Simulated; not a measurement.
# LiFe5 (element-swapped structure): how the settings move a single-point run, part 2 of 4

How sensitive is a single-point run of LiFe5 (element-swapped structure) to its settings? A reference run comes first, then four runs with altered input.

Reference level DFT r2SCAN, plane waves, PAW, scalar-relativistic, collinear spin. Earlier steps stand in the parts before.

### 4 Changed: hubbard.sites [{species: Fe, l: d, u_eff: 6.0}], hubbard.double_counting fll

input.yaml reads:

```yaml
crystal:
  lattice:
    - [2.39781172, 4.15312863, 0.0]
    - [-2.39781172, 4.15312863, 0.0]
    - [0.0, 0.0, 3.72648788]
  atoms:
    - { symbol: Fe, position: [0.3333, 0.3334, 0.0], spin: 2.4 }
    - { symbol: Fe, position: [0.6666, 0.6667, 0.0], spin: 2.4 }
    - { symbol: Li, position: [0.0, 0.0, 0.0] }
    - { symbol: Fe, position: [0.5, 0.5, 0.5], spin: 2.5 }
    - { symbol: Fe, position: [0.5, 0.0, 0.5], spin: 2.5 }
    - { symbol: Fe, position: [0.0, 0.5, 0.5], spin: 2.5 }
kpoints:
  mp_grid: { grid: [4, 4, 5], shift: [0, 0, 0] }
magnetization:
  spin_polarized: true
scf:
  occupations: { method: fermi_dirac, width: 0.0669 }
hamiltonian:
  pseudopotentials: { kind: paw }
  xc: r2scan
  hubbard: { sites: [{ species: Fe, l: d, u_eff: 6.0 }], double_counting: fll }
basis:
  ecutwfc: 500
output:
  forces: true
  stress: true
  eigenvalues: true
```

Command:

```
$ dft run input.yaml --threads 1 --pin off --max-ram 2560MiB --backend cpu --events-out ev --progress --plain --runs-dir out
```

What it wrote:

```text
Warning: RAYON_NUM_THREADS=1 ignored (pool sized by the plan → 1); use --threads N
Fe: projections on atomic orbitals take those of the free atom [Ne] 3s2 3p6 3d6 4s2, of charge +0.00 (hamiltonian.pseudopotentials.projection_atoms); the dataset's partial waves leave at most 1.1e-6 of an orbital's norm unspanned inside its sphere
Li: projections on atomic orbitals take those of the free atom 1s2 2s1, of charge +0.00 (hamiltonian.pseudopotentials.projection_atoms); the dataset's partial waves leave at most 8.9e-11 of an orbital's norm unspanned inside its sphere
Engine: dft, x86_64-unknown-linux-gnu
Pseudopotentials: kind: paw
Pseudopotential: Fe, paw, valence charge 16, recommended cutoff 500 eV (meta_gga), Fe.paw
Pseudopotential: Li, paw, valence charge 3, recommended cutoff 500 eV (meta_gga), Li.paw
Functional definition: r2SCAN
  parameter k0 = 0.174
  parameter k1 = 0.065
  parameter a1 = 4.9479
  exchange = r2scan_x(k0 = k0, k1 = k1, a1 = a1)
  correlation = r2scan_c
Crystal: 6 atoms, lattice volume = 74.220 Å³
Basis set: ecut = 500 eV, 1879 PW (Γ), exchange–correlation on 144×144×120 points (64 copies of the dense FFT grid, shifted against one another)
Bands: 58, of which v1, the nominal top of the filled ones, is band 42 counted from 1 (41 counted from 0)
Symmetry: 4 space group operations
Space group: Amm2 (ITA 38), of the structure as read, at distance tolerance 4.2e-5 Å
Magnetic group: BNS 38.187 (UNI 285), of the structure as read, at distance tolerance 4.2e-5 Å
k-points: 21 of 80 (time reversal used)
Non-local potential: Fe, projectors of the file, l = 0: 3, l = 1: 2, l = 2: 3, l = 3: 1
Non-local potential: Li, projectors of the file, l = 0: 3, l = 1: 2, l = 2: 1
PAW form: soft (Blöchl's): semilocal exchange-correlation on the pseudo side does not see the compensation charge
PAW frozen core: Fe, regenerated for the run's functional (the file was generated under x = pbe(κ = 0.804, μ = 0.2195149727645171), c = pbe(β = 0.06672455060314922))
PAW one-centre angular grid: Fe, 590 points (default); XC on 160 Gauss nodes
PAW one-centre angular grid: Li, 302 points (default); XC on 327 of its mesh's 2665 points in the sphere
Initial density: superposition of atomic densities (chi_scale 0.1, normalization cell, long waves kept (reshape's long-wave potential 0.00 eV rms))
Starting moments: Σ|m| = 12.3 μB on 5 of 6 sites
Initial wavefunctions: pseudopotential atomic-orbital guess
Functional: x = r2scan, c = r2scan; τ floored in thin density (d = 2e-4 eV/Å³)
iter 1 solved again at ethr=2.91e-3 eV; its pass at ethr=3.10e-3 eV (dr2=2.41e0 eV) is discarded
SCF iter   1: F=—  HF=-22607.960319 eV  |F-HF|=—  |Δ(HF+E_count)|=         —  Δρ=9.55e-2 (↑6.58e-2 ↓9.55e-2)  dr2=2.43e0  dr2_τ=1.01e-1  dr2_m=4.13e0  M=14.209 μB ∫|m|=14.613 μB  β_m=1.00  ethr=2.91e-3  ⟨swp⟩=1.2  Hψ=11443  notcnv=0
preconditioner: auto → Kerker (q_TF=auto, 2.780 Å⁻¹)  [metal: Δε(μ)=0.076 eV  Ē_g=9.184 eV  σ=0.067 eV  W_gap=0.28  n_scr=26 (ndim 8)  ℏωp=27.6 eV  f_vac=0.000  D(μ)=4.16/eV (n_scr^D=44)]
spin=Collinear: Kerker preconditioning applied to the charge; magnetization (m = ρ↑ − ρ↓) channel mixes plain (no charge-response kernel on spin).
SCF iter   2: F=—  HF=-22608.024914 eV  |F-HF|=—  |Δ(HF+E_count)|=   6.46e-2  Δρ=3.29e-2 (↑1.74e-2 ↓3.29e-2)  dr2=1.41e0  dr2_τ=1.11e-2  dr2_m=2.08e-1  M=14.174 μB ∫|m|=15.286 μB  β_m=1.00  ethr=2.91e-3  ⟨swp⟩=2.8  Hψ=4687  notcnv=0  κ⁻¹=1.0e0(r=1)
SCF iter   3: F=—  HF=-22610.184558 eV  |F-HF|=—  |Δ(HF+E_count)|=    2.16e0  Δρ=2.01e-2 (↑1.42e-2 ↓2.01e-2)  dr2=1.05e0  dr2_τ=1.91e-3  dr2_m=3.23e-2  M=14.160 μB ∫|m|=15.586 μB  β_m=1.00  ethr=1.70e-3  ⟨swp⟩=2.0  Hψ=3254  notcnv=0  defer=210  κ⁻¹=6.8e-2(r=2)
SCF iter   4: F=—  HF=-22611.489197 eV  |F-HF|=—  |Δ(HF+E_count)|=    1.30e0  Δρ=1.07e-2 (↑1.07e-2 ↓5.85e-3)  dr2=1.84e-1  dr2_τ=2.08e-3  dr2_m=1.47e-2  M=14.171 μB ∫|m|=15.748 μB  β_m=1.00  ethr=1.26e-3  ⟨swp⟩=2.8  Hψ=3943  notcnv=0  defer=210  κ⁻¹=1.4e-2(r=3)
SCF iter   5: F=—  HF=-22612.554860 eV  |F-HF|=—  |Δ(HF+E_count)|=    1.07e0  Δρ=1.36e-2 (↑6.13e-3 ↓1.36e-2)  dr2=2.39e-1  dr2_τ=1.35e-3  dr2_m=3.34e-2  M=14.197 μB ∫|m|=15.843 μB  β_m=0.30  ethr=2.22e-4  ⟨swp⟩=2.4  Hψ=4277  notcnv=0  defer=196  κ⁻¹=4.2e-3(r=4)
SCF iter   6: F=—  HF=-22613.211501 eV  |F-HF|=—  |Δ(HF+E_count)|=   6.57e-1  Δρ=5.97e-3 (↑5.97e-3 ↓5.44e-3)  dr2=2.02e-2  dr2_τ=4.07e-4  dr2_m=1.65e-2  M=14.273 μB ∫|m|=15.906 μB  β_m=1.00  ethr=2.22e-4  ⟨swp⟩=2.5  Hψ=4160  notcnv=0  defer=196  κ⁻¹=2.5e-3(r=5)
SCF iter   7: F=—  HF=-22613.578077 eV  |F-HF|=—  |Δ(HF+E_count)|=   3.67e-1  Δρ=5.87e-3 (↑2.17e-3 ↓5.87e-3)  dr2=2.51e-2  dr2_τ=2.59e-4  dr2_m=7.19e-3  M=14.333 μB ∫|m|=15.949 μB  β_m=0.30  ethr=2.43e-5  ⟨swp⟩=2.0  Hψ=4742  notcnv=0  defer=196  κ⁻¹=4.4e-4(r=6)
SCF iter   8: F=—  HF=-22613.875757 eV  |F-HF|=—  |Δ(HF+E_count)|=   2.98e-1  Δρ=7.79e-3 (↑1.54e-3 ↓7.79e-3)  dr2=4.11e-2  dr2_τ=3.51e-4  dr2_m=1.17e-2  M=14.348 μB ∫|m|=15.954 μB  β_m=0.30  ethr=2.43e-5  ⟨swp⟩=2.1  Hψ=4755  notcnv=0  defer=192  κ⁻¹=1.8e-4(r=7)
SCF iter   9: F=—  HF=-22614.065238 eV  |F-HF|=—  |Δ(HF+E_count)|=   1.89e-1  Δρ=4.64e-3 (↑3.53e-3 ↓4.64e-3)  dr2=1.25e-3  dr2_τ=2.02e-4  dr2_m=1.10e-2  M=14.375 μB ∫|m|=15.953 μB  β_m=1.00  ethr=2.43e-5  ⟨swp⟩=2.0  Hψ=4519  notcnv=0  defer=192  κ⁻¹=1.5e-5(r=8)
[... 14 lines left out ...]
spin-set hold released at iteration 22 (site moments' squared step at or under half its running peak, from the soft ceiling on): the magnetisation degrees of freedom join the quasi-Newton model from the next iteration; the mixer history was flushed
[... 22 lines left out ...]
SCF 1 converged in 44 iterations: F = -22615.275995 eV  dr2 = 8.32e-8
Following the negative reading down, search 1: the free energy F (with its fill's electron-count term) along its direction. At the converged state itself: F - F(close) = +7.276e-12 eV
  point 1 (+, 4.0e-4 eV away): F - F(close) = -1.535e-4 eV
  point 2 (+, 1.6e-3 eV away): F - F(close) = -6.190e-4 eV
  point 3 (+, 6.4e-3 eV away): F - F(close) = -2.537e-3 eV
  point 4 (+, 2.6e-2 eV away): F - F(close) = -1.071e-2 eV
  point 5 (+, 1.0e-1 eV away): F - F(close) = -4.805e-2 eV
  point 6 (+, 4.1e-1 eV away): F - F(close) = -1.646e-1 eV
  point 7 (+, 1.6e0 eV away): F - F(close) = -3.447e-1 eV
  point 8 (+, 6.6e0 eV away): F - F(close) = -3.379e-2 eV
  point 9 (-, 1.0e-1 eV away): F - F(close) = -3.006e-2 eV
  point 10 (-, 4.1e-1 eV away): F - F(close) = -9.824e-2 eV
  point 11 (-, 1.6e0 eV away): F - F(close) = -2.080e-1 eV
  point 12 (-, 6.6e0 eV away): F - F(close) = -7.393e-2 eV
Initial density: handed on by an earlier stage of this run
Starting moments: Σ|m| = 12.3 μB on 5 of 6 sites; this step starts from the density that it was given
Initial wavefunctions: those handed on with the density
[... 2 lines left out ...]
preconditioner: auto → Kerker (q_TF=auto, 2.780 Å⁻¹)  [metal: Δε(μ)=0.053 eV  Ē_g=10.696 eV  σ=0.067 eV  W_gap=0.19  n_scr=26 (ndim 8)  ℏωp=27.6 eV  f_vac=0.025  D(μ)=1.79/eV (n_scr^D=8)]
spin=Collinear: Kerker preconditioning applied to the charge; magnetization (m = ρ↑ − ρ↓) channel mixes plain (no charge-response kernel on spin).
[... 33 lines left out ...]
SCF 2 converged in 34 iterations: F = -22616.248229 eV  dr2 = 4.78e-8
The result is that of the SCF that stage 1 started: 0.97 eV lower in free energy than the state whose close was followed first; 44 iterations were spent on what was left
Symmetry: 2 space group operations
k-points: 27 of 80 (time reversal used)
Initial density: read from a saved state, or passed on in memory by an earlier SCF of this step, an earlier step, the calling program or the single point that the run made first
Initial wavefunctions: those read from a saved state, or passed on in memory by an earlier step or the calling program
[... 2 lines left out ...]
preconditioner: auto → Kerker (q_TF=auto, 2.780 Å⁻¹)  [metal: Δε(μ)=0.073 eV  Ē_g=10.783 eV  σ=0.067 eV  W_gap=0.26  n_scr=26 (ndim 8)  ℏωp=27.6 eV  f_vac=0.020  D(μ)=1.59/eV (n_scr^D=8)]
spin=Collinear: Kerker preconditioning applied to the charge; magnetization (m = ρ↑ − ρ↓) channel mixes plain (no charge-response kernel on spin).
[... 7 lines left out ...]
SCF 3 converged in 8 iterations: F = -22616.994591 eV  dr2 = 3.71e-9
[... 2 lines left out ...]
preconditioner: auto → Kerker (q_TF=auto, 2.780 Å⁻¹)  [metal: Δε(μ)=0.049 eV  Ē_g=10.881 eV  σ=0.067 eV  W_gap=0.18  n_scr=26 (ndim 8)  ℏωp=27.6 eV  f_vac=0.016  D(μ)=1.11/eV (n_scr^D=6)]
spin=Collinear: Kerker preconditioning applied to the charge; magnetization (m = ρ↑ − ρ↓) channel mixes plain (no charge-response kernel on spin).
[... 1 line left out ...]
SCF 4 converged in 2 iterations: F = -22616.994591 eV  dr2 = 1.80e-9
Symmetry: 1 space group operations
k-points: 42 of 80 (time reversal used)
[... 2 lines left out ...]
spin=Collinear: Kerker preconditioning applied to the charge; magnetization (m = ρ↑ − ρ↓) channel mixes plain (no charge-response kernel on spin).
[... 7 lines left out ...]
SCF iter   9: F=-22617.079703 eV  HF=-22617.079703 eV  |F-HF|=1.20e-8  |Δ(HF+E_count)|=   2.33e-6  Δρ=5.00e-6 (↑4.35e-6 ↓5.00e-6)  dr2=1.13e-8  dr2_τ=7.83e-10  dr2_m=8.56e-9  M=14.320 μB ∫|m|=14.768 μB  ethr=1.20e-10  ⟨swp⟩=3.5  Hψ=17822  notcnv=0
SCF iter  10: F=-22617.079703 eV  HF=-22617.079703 eV  |F-HF|=1.21e-8  |Δ(HF+E_count)|=  5.09e-11  Δρ=5.01e-6 (↑4.35e-6 ↓5.01e-6)  dr2=1.13e-8  dr2_τ=7.85e-10  dr2_m=8.59e-9  M=14.320 μB ∫|m|=14.768 μB  ethr=1.36e-11  ⟨swp⟩=1.6  Hψ=19153  notcnv=0
SCF 5 converged in 10 iterations: F = -22617.079703 eV  dr2 = 1.13e-8
iter 1 solved again at ethr=1.36e-11 eV; its pass at ethr=3.10e-3 eV (dr2=1.13e-8 eV) is discarded
SCF iter   1: F=-22617.079703 eV  HF=-22617.079703 eV  |F-HF|=1.21e-8  |Δ(HF+E_count)|=         —  Δρ=5.01e-6 (↑4.35e-6 ↓5.01e-6)  dr2=1.13e-8  dr2_τ=7.85e-10  dr2_m=8.58e-9  M=14.320 μB ∫|m|=14.768 μB  β_m=1.20  ethr=1.36e-11  ⟨swp⟩=1.4  Hψ=14951  notcnv=0
preconditioner: auto → Kerker (q_TF=auto, 2.780 Å⁻¹)  [metal: Δε(μ)=0.013 eV  Ē_g=10.900 eV  σ=0.067 eV  W_gap=0.05  n_scr=26 (ndim 8)  ℏωp=27.6 eV  f_vac=0.020  D(μ)=1.08/eV (n_scr^D=6)]
spin=Collinear: Kerker preconditioning applied to the charge; magnetization (m = ρ↑ − ρ↓) channel mixes plain (no charge-response kernel on spin).
SCF iter   2: F=-22617.079703 eV  HF=-22617.079703 eV  |F-HF|=7.29e-9  |Δ(HF+E_count)|=   2.48e-8  Δρ=1.80e-6 (↑1.42e-6 ↓1.80e-6)  dr2=2.63e-9  dr2_τ=1.11e-10  dr2_m=1.17e-10  M=14.320 μB ∫|m|=14.768 μB  ethr=1.36e-11  ⟨swp⟩=3.7  Hψ=12517  notcnv=0
SCF 6 converged in 2 iterations: F = -22617.079703 eV  dr2 = 2.63e-9
iter 1 solved again at ethr=1.03e-10 eV; its pass at ethr=1.20e-6 eV (dr2=8.51e-8 eV) is discarded
SCF iter   1: F=-22616.248229 eV  HF=-22616.248229 eV  |F-HF|=5.21e-8  |Δ(HF+E_count)|=         —  Δρ=5.62e-6 (↑4.38e-6 ↓5.62e-6)  dr2=4.78e-8  dr2_τ=4.00e-10  dr2_m=6.04e-10  M=14.438 μB ∫|m|=15.030 μB  ethr=1.03e-10  ⟨swp⟩=1.2  Hψ=29700  notcnv=0
spin=Collinear: Kerker preconditioning applied to the charge; magnetization (m = ρ↑ − ρ↓) channel mixes plain (no charge-response kernel on spin).
SCF iter   2: F=-22616.498786 eV  HF=-22616.498767 eV  |F-HF|=1.97e-5  |Δ(HF+E_count)|=   2.51e-1  Δρ=3.80e-3 (↑3.80e-3 ↓2.98e-3)  dr2=8.15e-3  dr2_τ=1.66e-4  dr2_m=4.34e-3  M=14.427 μB ∫|m|=14.926 μB  ethr=2.19e-6  ⟨swp⟩=1.1  Hψ=15099  notcnv=0
SCF iter   3: F=-22616.949100 eV  HF=-22616.943890 eV  |F-HF|=5.21e-3  |Δ(HF+E_count)|=   4.45e-1  Δρ=2.28e-3 (↑1.69e-3 ↓2.28e-3)  dr2=1.44e-3  dr2_τ=1.33e-4  dr2_m=2.30e-3  M=14.448 μB ∫|m|=14.782 μB  ethr=5.21e-6  ⟨swp⟩=1.7  Hψ=12496  notcnv=0
SCF iter   4: F=-22616.968715 eV  HF=-22616.968684 eV  |F-HF|=3.16e-5  |Δ(HF+E_count)|=   2.48e-2  Δρ=2.09e-4 (↑2.01e-4 ↓2.09e-4)  dr2=2.98e-5  dr2_τ=2.30e-6  dr2_m=1.84e-5  M=14.446 μB ∫|m|=14.787 μB  ethr=1.26e-6  ⟨swp⟩=1.4  Hψ=9894  notcnv=0
an SCF from an earlier converged SCF that another search, or another magnetic order, replaced, along what its orbitals showed of its open shells (or to have them read), with 2 of the crystal's symmetry operations given up (27 k-points in place of 21), reached no lower state that the run goes on to. This is no proof of a minimum
SCF converged after 2 iterations
Stability not told: the SCF's own minimisation came to no verdict on its close; the lowest value that the minimisation read is 1.1e-2 (residual 1.5e-2): no lower mode is shown, and none is ruled out
Magnetization: 14.3204 μB (48.6602 up, 34.3398 down)
Absolute magnetization: 14.7677 μB (∫|ρ↑−ρ↓|, with the PAW one-centre terms)
Spin contamination: 0.4605 ħ² per cell (⟨S²⟩ above its minimum at these occupations)
Per-site moments (μB) at R_I (Å): [(2.776010214093415, 0.9574792554857597), (2.776042145396213, 0.9574792554857596), (-0.10325102957100012, 1.1419968007038537), (2.761708685336824, 0.9574792554857596), (2.725440062852091, 0.9574794458315911), (2.684987707823465, 0.957479445831591)]
Free energy (F): -22617.079703 eV
Harris-Foulkes:  -22617.079703 eV  (|F-HF|=7.29e-9)
Internal energy: -22617.064220 eV  (E = F + TS)
E sigma→0 (E₀):  -22617.071962 eV
Entropy (-TS):   -0.015483 eV (-2.580 meV/atom)
Fermi energy:    14.938313 eV
--- Per-component energies (eV) ---
  E_band       = -1561.017844
  E_kinetic    = 1795.118384
  E_local      = -13993.374022  (includes V_loc(G=0)·N_el)
  E_nonlocal   = 1133.226550
  E_hartree    = 6032.781871
  E_xc         = -574.909068
  E_vxc        = -853.728226  (∫ρ·V_xc dr)
  E_hubbard    = 7.346474  (on-site DFT+U / exact-exchange correction)
  E_vhub       = -87.736676  (the Hubbard potential's part of the band-sum identity)
  E_paw        = -6953.419287  (= ΣΔE_a)
  E_vpaw       = -1682.181430  (= ΣTr[D̂ρ^β])
  E_aug_tail   = 0.001263  (compensation charges beyond the density's cutoff)
  E_vtau       = 62.094382  (kinetic-family band-sum trace: ∫τ·v_τ [+ j·A + Jᵃ·Aᵃ] dr)
  E_ewald      = -10062.389011
  E_core_change = -1.447375  (= ΣΔE_core)
  E_smearing   = -0.015483  (= −TS)
  E_closure    = -0.000000  (closes the sum)
  Σ components = -22617.079703   (vs F -22617.079703, Δ=0.00e0)
--- Forces (eV/Å), atoms counted from 1 ---
  atom   1  Fe    -0.39587095    -0.45551646     0.00065981
  atom   2  Fe     0.39966607     0.45553478    -0.00066184
  atom   3  Li    -0.00060566    -0.00002786    -0.00000000
  atom   4  Fe     0.00060549    -0.00013229    -0.00000010
  atom   5  Fe    -0.00213768     0.00106116     0.00000103
  atom   6  Fe    -0.00165703    -0.00091914     0.00000112
  max |Σ_I F_I| component: 2.39e-7 eV/Å
--- Stress (GPa, compression-positive) ---
       44.037965       0.359463       0.005103
        0.359214      45.517347       0.000499
        0.005201       0.000500      68.817013
  P = ⅓ Tr σ = 52.7908 GPa (527.908 kbar)
--- Band table (eV; the first three rows and the last of 84) ---
  k-point 0 ↑: bands = ["-76.6841", "-76.6032", "-76.5731", "-76.3719", "-76.2852", "-41.7051", "-41.6328", "-41.6107", "-41.5762", "-41.4714", "-41.4477", "-41.3988", "-41.3966", "-41.2919", "-41.1970", "-41.1251", "-41.0448", "-40.8503", "-40.8026", "-40.7321", "-32.2561", "5.1485", "6.6757", "7.3570", "7.5030", "7.5307", "7.8304", "7.8995", "8.2228", "8.3262", "8.5318", "8.6095", "8.6694", "8.6762", "9.3668", "9.6023", "9.7467", "10.1308", "10.3494", "10.3933", "10.4946", "10.8145", "11.1982", "11.3299", "12.4749", "12.5096", "12.6625", "16.2279", "16.5653", "16.5742", "16.7538", "18.3259", "18.4770", "21.6330", "23.7851", "25.9350", "26.5181", "26.6576"]
  k-point 1 ↑: bands = ["-76.6693", "-76.6090", "-76.5803", "-76.3759", "-76.2878", "-41.7068", "-41.6237", "-41.6212", "-41.5853", "-41.5427", "-41.4815", "-41.3937", "-41.3303", "-41.3048", "-41.1404", "-41.0946", "-41.0087", "-40.8555", "-40.8545", "-40.7343", "-32.2555", "5.5049", "7.0542", "7.1119", "7.4198", "7.5758", "7.5971", "7.7705", "7.8758", "8.1094", "8.4495", "8.4882", "8.7979", "9.2489", "9.6818", "10.0089", "10.1538", "10.2300", "10.2321", "10.4214", "10.7572", "10.9797", "11.3462", "11.5736", "11.8880", "12.0274", "12.4711", "14.5182", "16.1750", "17.1881", "17.3790", "18.1700", "18.3013", "21.9735", "24.1462", "24.2805", "25.2526", "25.8406"]
  k-point 2 ↑: bands = ["-76.6350", "-76.6188", "-76.6014", "-76.3827", "-76.2921", "-41.7637", "-41.6712", "-41.5933", "-41.5914", "-41.5509", "-41.4318", "-41.3880", "-41.3257", "-41.2457", "-41.1444", "-41.1214", "-40.9422", "-40.9082", "-40.8548", "-40.7361", "-32.2545", "6.2061", "6.4556", "7.1892", "7.2962", "7.3931", "7.5322", "8.1903", "8.2933", "8.4019", "8.7330", "8.8797", "8.9994", "9.3219", "9.3273", "9.8781", "9.9772", "10.3618", "10.4512", "10.4664", "11.0631", "11.2914", "11.3642", "11.4421", "11.4876", "12.0456", "12.3244", "12.4844", "15.9214", "17.7832", "17.8820", "18.4846", "18.7356", "21.5450", "21.6420", "22.1434", "24.1116", "24.1587"]
  k-point 41 ↓: bands = ["-72.2333", "-72.2028", "-72.1948", "-72.0570", "-71.9888", "-37.4847", "-37.3739", "-37.3326", "-37.3009", "-37.1610", "-37.0603", "-37.0410", "-36.9726", "-36.9696", "-36.9080", "-36.8542", "-36.8294", "-36.7817", "-36.7647", "-36.6993", "-32.3121", "9.6441", "9.8897", "10.3202", "10.9985", "11.5811", "11.7113", "11.9003", "11.9852", "12.4274", "12.9709", "13.0255", "13.5904", "13.7305", "14.6616", "15.9121", "16.0209", "16.4076", "17.5069", "17.7916", "18.2877", "18.9317", "19.3532", "19.5991", "20.0308", "20.1308", "20.3178", "20.9986", "21.0013", "21.1630", "21.4122", "21.6338", "23.9117", "24.1988", "26.9556", "27.3763", "27.7810", "28.1248"]
Occupation matrices written to <dir>
```

Wall time 13 min (1 thread of AMD EPYC 9R45 (Zen 5), shared host); peak memory 1.8 GiB.

Changing the Hubbard U moves the energy by +2.42 eV/atom, and the pressure goes from 18.3 to 52.8 GPa, the absolute moment goes from 13.69 to 14.77 μB and the largest force goes from 0.00 to 0.61 eV/Å. The U term adds an energy of its own, so the shift says nothing about which run is better. U shifts the shell's levels, filled ones down and empty ones up and enlarges the moments. Its first SCF ended 1.804 eV higher; the search for a lower state found the one reported. Cost: 104 SCF cycles against 22, 13 min against 37 s.

[end of part 2 of 4]
